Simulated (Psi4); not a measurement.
# SnNH2F (SMILES [NH2][Sn][F]) at B3LYP/def2-SVP (core potential)

Aim: the vertical singlet–triplet gap of SnNH2F at B3LYP/def2-SVP (core potential), from 2 runs. 

Program for the calculation: Psi4 1.11.

4 further runs of the same task are left out: 4 that didn't finish.

## (1) The molecule

SnNH2F has 5 atoms, charge 0, and is taken as a singlet. SMILES: `[NH2][Sn][F]`. Geometry: relaxed at PBE0-D4/def2-TZVP. This is one conformer, not always the lowest.

Bond lengths: N1–Sn2 2.003 Å, Sn2–F3 1.951 Å, N1–H4 1.008 Å, N1–H5 1.010 Å. Angles: N1–Sn2–F3 92.0°, Sn2–N1–H4 126.2°, Sn2–N1–H5 121.8°, H4–N1–H5 112.0°.

## (2) Energy and gradient at B3LYP/def2-SVP (core potential)

calc.in

```
memory 1600 MB

molecule geom {
  0 1
  N     -0.302900     0.495500    -0.393300
  Sn     0.338900    -0.053700     1.423200
  F      0.966900    -1.775900     0.754300
  H     -0.746800     1.369300    -0.629100
  H     -0.206200    -0.108900    -1.196600
  units angstrom
  symmetry c1
}

set {
  puream               true
  e_convergence        1e-09
  d_convergence        1e-08
  scf_type             pk
  dft_radial_points    99
  dft_spherical_points 590
}

e, wfn = gradient('b3lyp/def2-SVP', return_wfn=True)
oeprop(wfn, 'MULLIKEN_CHARGES', 'MAYER_INDICES', 'QUADRUPOLE', title='B3LYP')
```

Command:

```
$ psi4 -i calc.in -o calc.out -n 1
```

calc.out:

```text
[...]
    !!!  WARNING: ECP capability is in beta. Please check occupations closely.  !!!
[...]
  Running in c1 symmetry.
[...]
  Nuclear repulsion =  125.308124882580273
[...]
  Multiplicity = 1
[...]
  Nalpha       = 20
  Nbeta        = 20
[...]
    Number of basis functions: 64
[...]
   @RKS iter   1:  -369.67199332662904   -1.34726e+00   1.54359e-02 ADIIS/DIIS
[...]
   @RKS iter  12:  -370.09664165687803   -3.52429e-12   8.54178e-09 DIIS
[...]
  @RKS Final Energy:  -370.09664165687803
   => Energetics <=
    Nuclear Repulsion Energy =            125.3081248825802732
    One-Electron Energy =                -842.2202500973161250
    Two-Electron Energy =                 376.2399849198802713
    DFT Exchange-Correlation Energy =     -29.4245013620224398
    Empirical Dispersion Energy =           0.0000000000000000
    VV10 Nonlocal Energy =                  0.0000000000000000
    Total Energy =                       -370.0966416568780346
[...]
  -Total Gradient:
     Atom            X                  Y                   Z
    ------   -----------------  -----------------  -----------------
       1        0.001446971440    -0.001638979613     0.003265470384
       2       -0.001081629809    -0.005352529697    -0.016025221106
       3       -0.003409156673     0.009248595222     0.003426878350
       4        0.003604899358    -0.006799752761     0.002534200846
       5       -0.000586548808     0.004532824037     0.006661348452
[...]
 Multipole Moments:
 ------------------------------------------------------------------------------------
     Multipole            Electronic (a.u.)      Nuclear  (a.u.)        Total (a.u.)
 ------------------------------------------------------------------------------------
 L = 1.  Multiply by 2.5417464519 to convert [e a0] to [Debye]
 Dipole X            :          1.0674429           -1.5252481           -0.4578052
 Dipole Y            :          8.9162293           -7.9012868            1.0149424
 Dipole Z            :         23.3163867          -23.3249492           -0.0085626
 Magnitude           :                                                    1.1134483
 L = 2.  Multiply by 1.3450342976 to convert [e a0^2] to [Debye ang]
 Quadrupole XX       :        -53.6324250           28.2807482          -25.3516768
 Quadrupole XY       :         49.9121247          -49.1126500            0.7994746
[...]
  Mulliken Charges: (a.u.)
   Center  Symbol    Alpha    Beta     Spin     Total
       1     N     3.70793  3.70793  0.00000 -0.41587
       2    SN    10.67953 10.67953  0.00000  0.64093
       3     F     4.73089  4.73089  0.00000 -0.46178
       4     H     0.44288  0.44288  0.00000  0.11423
       5     H     0.43876  0.43876  0.00000  0.12248
   Total alpha = 20.00000, Total beta = 20.00000, Total charge = -0.00000
  Mayer Bond Indices:
[...]
```

Wall time 14 s (1 thread of Intel Xeon Platinum 8259CL at 2.50GHz (Skylake/Cascade Lake), shared host); peak memory 0.68 GiB.

## (3) The triplet at the same level

input.json

```json
{
  "schema_name": "qcschema_input",
  "schema_version": 1,
  "molecule": {
    "schema_name": "qcschema_molecule",
    "schema_version": 2,
    "symbols": ["N", "Sn", "F", "H", "H"],
    "geometry": [-0.57239804, 0.93635929, -0.74322928, 0.64042818, -0.10147829, 2.68945822, 1.82717619, -3.35596462, 1.42542042, -1.41124747, 2.58760198, -1.18882671, -0.38966153, -0.20579117, -2.26124628],
    "molecular_charge": 0,
    "molecular_multiplicity": 3,
    "fix_symmetry": "c1",
    "fix_com": true,
    "fix_orientation": true
  },
  "driver": "gradient",
  "model": {
    "method": "b3lyp",
    "basis": "def2-SVP"
  },
  "keywords": {
    "reference": "uks",
    "puream": true,
    "e_convergence": 1e-09,
    "d_convergence": 1e-08,
    "scf_type": "pk",
    "dft_radial_points": 99,
    "dft_spherical_points": 590,
    "maxiter": 200,
    "scf_properties": ["QUADRUPOLE", "MULLIKEN_CHARGES", "DIPOLE"]
  }
}
```

Command:

```
$ psi4 --qcschema input.json -n 1 --memory 1600MB
```

stdout:

```text
[...]
    !!!  WARNING: ECP capability is in beta. Please check occupations closely.  !!!
[...]
  Running in c1 symmetry.
[...]
  Nuclear repulsion =  125.308125082979871
[...]
  Multiplicity = 3
[...]
  Nalpha       = 21
  Nbeta        = 19
[...]
    Number of basis functions: 64
[...]
   @UKS iter   1:  -369.57067807945270   -1.24172e+00   1.46770e-02 ADIIS/DIIS
[...]
   @UKS iter  16:  -369.96025075719604   -7.73070e-12   9.45823e-09 DIIS
[...]
   @S^2 Observed:                2.003793143E+00
[...]
  @UKS Final Energy:  -369.96025075719604
   => Energetics <=
    Nuclear Repulsion Energy =            125.3081250829798705
    One-Electron Energy =                -841.3948286430521648
    Two-Electron Energy =                 375.5215831739294572
    DFT Exchange-Correlation Energy =     -29.3951303710532521
    Empirical Dispersion Energy =           0.0000000000000000
    VV10 Nonlocal Energy =                  0.0000000000000000
    Total Energy =                       -369.9602507571960359
[...]
 Multipole Moments:
 ------------------------------------------------------------------------------------
     Multipole            Electronic (a.u.)      Nuclear  (a.u.)        Total (a.u.)
 ------------------------------------------------------------------------------------
 L = 1.  Multiply by 2.5417464519 to convert [e a0] to [Debye]
 Dipole X            :        -25.1623579           24.7263104           -0.4360475
 Dipole Y            :         24.5406814          -23.4998781            1.0408033
 Dipole Z            :        -63.1990419           63.3441867            0.1451448
 Magnitude           :                                                    1.1377504
 L = 2.  Multiply by 1.3450342976 to convert [e a0^2] to [Debye ang]
 Quadrupole XX       :        -72.1979798           43.5073492          -28.6906306
 Quadrupole XY       :         63.9864919          -63.9405675            0.0459244
[...]
  Mulliken Charges: (a.u.)
   Center  Symbol    Alpha    Beta     Spin     Total
       1     N     3.84716  3.53967  0.30749 -0.38682
       2    SN    11.49024  9.98821  1.50204  0.52155
       3     F     4.78740  4.61539  0.17201 -0.40279
       4     H     0.43763  0.43746  0.00017  0.12491
       5     H     0.43757  0.41928  0.01829  0.14316
   Total alpha = 21.00000, Total beta = 19.00000, Total charge = -0.00000
[...]
  -Total Gradient:
     Atom            X                  Y                   Z
    ------   -----------------  -----------------  -----------------
       1        0.012794991330    -0.019450789980     0.018623201648
       2       -0.003234622215     0.003729733056    -0.007154995123
       3       -0.006252323594     0.011393232506    -0.005225577379
       4        0.001764046955    -0.006001153664    -0.004276881309
       5       -0.005097652455     0.010318609201    -0.002104591457
[...]
```

The result, in JSON:

```text
{
 "driver": "gradient",
 "model": {
  "method": "b3lyp",
  "basis": "def2-SVP"
 },
 "success": true,
 "return_result": [0.012794991330367808, -0.019450789979693805, 0.018623201647947313, -0.0032346222153223927, 0.0037297330559207115, -0.007154995122581664, -0.006252323593633598, 0.011393232505635856, -0.005225577379058252, 0.00176404695456997, -0.006001153664449227, -0.0042768813092846775, -0.005097652455359581, 0.010318609201113493, -0.002104591457329774],
 "properties": {
  "calcinfo_nbasis": 64,
  "calcinfo_nmo": 64,
  "calcinfo_nalpha": 21,
  "calcinfo_nbeta": 19,
  "calcinfo_natom": 5,
  "nuclear_repulsion_energy": 125.30812508297987,
  "return_energy": -369.96025075719604,
  "return_gradient": [0.012794991330367808, -0.019450789979693805, 0.018623201647947313, -0.0032346222153223927, 0.0037297330559207115, -0.007154995122581664, -0.006252323593633598, 0.011393232505635856, -0.005225577379058252, 0.00176404695456997, -0.006001153664449227, -0.0042768813092846775, -0.005097652455359581, 0.010318609201113493, -0.002104591457329774],
  "scf_one_electron_energy": -841.3948286430522,
  "scf_two_electron_energy": 375.52158317392946,
  "scf_xc_energy": -29.395130371053252,
  "scf_dipole_moment": [-0.43604752433788363, 1.0408032872782726, 0.14514476308052338],
  "scf_total_energy": -369.96025075719604,
  "scf_total_gradient": [0.012794991330367808, -0.019450789979693805, 0.018623201647947313, -0.0032346222153223927, 0.0037297330559207115, -0.007154995122581664, -0.006252323593633598, 0.011393232505635856, -0.005225577379058252, 0.00176404695456997, -0.006001153664449227, -0.0042768813092846775, -0.005097652455359581, 0.010318609201113493, -0.002104591457329774],
  "scf_iterations": 16
 }
}
```

Run time: 24 s. Hardware: 1 thread of Intel Xeon Platinum 8259CL at 2.50GHz (Skylake/Cascade Lake), shared host; peak memory 0.69 GiB.

## (4) What came out

Level: B3LYP/def2-SVP (core potential).

```
                                        quantity          value
                           singlet: total energy  -370.09664 Eh
                          singlet: dipole moment         2.83 D
                            singlet: HOMO energy       -7.10 eV
                            singlet: LUMO energy       -1.85 eV
                          singlet: HOMO–LUMO gap        5.26 eV
               singlet: largest force on an atom     0.871 eV/Å
                           triplet: total energy  -369.96025 Eh
                          triplet: dipole moment         2.89 D
     triplet: HOMO energy (highest over α and β)       -3.77 eV
                                   triplet: ⟨S²⟩          2.004
               triplet: largest force on an atom     1.533 eV/Å
vertical energy of the triplet above the singlet       3.711 eV
```

**Reading.** At this shape the triplet lies 3.71 eV (86 kcal/mol) above the singlet. The largest force (singlet) is 0.87 eV/Å: the shape isn't a stationary point for this species at this level.
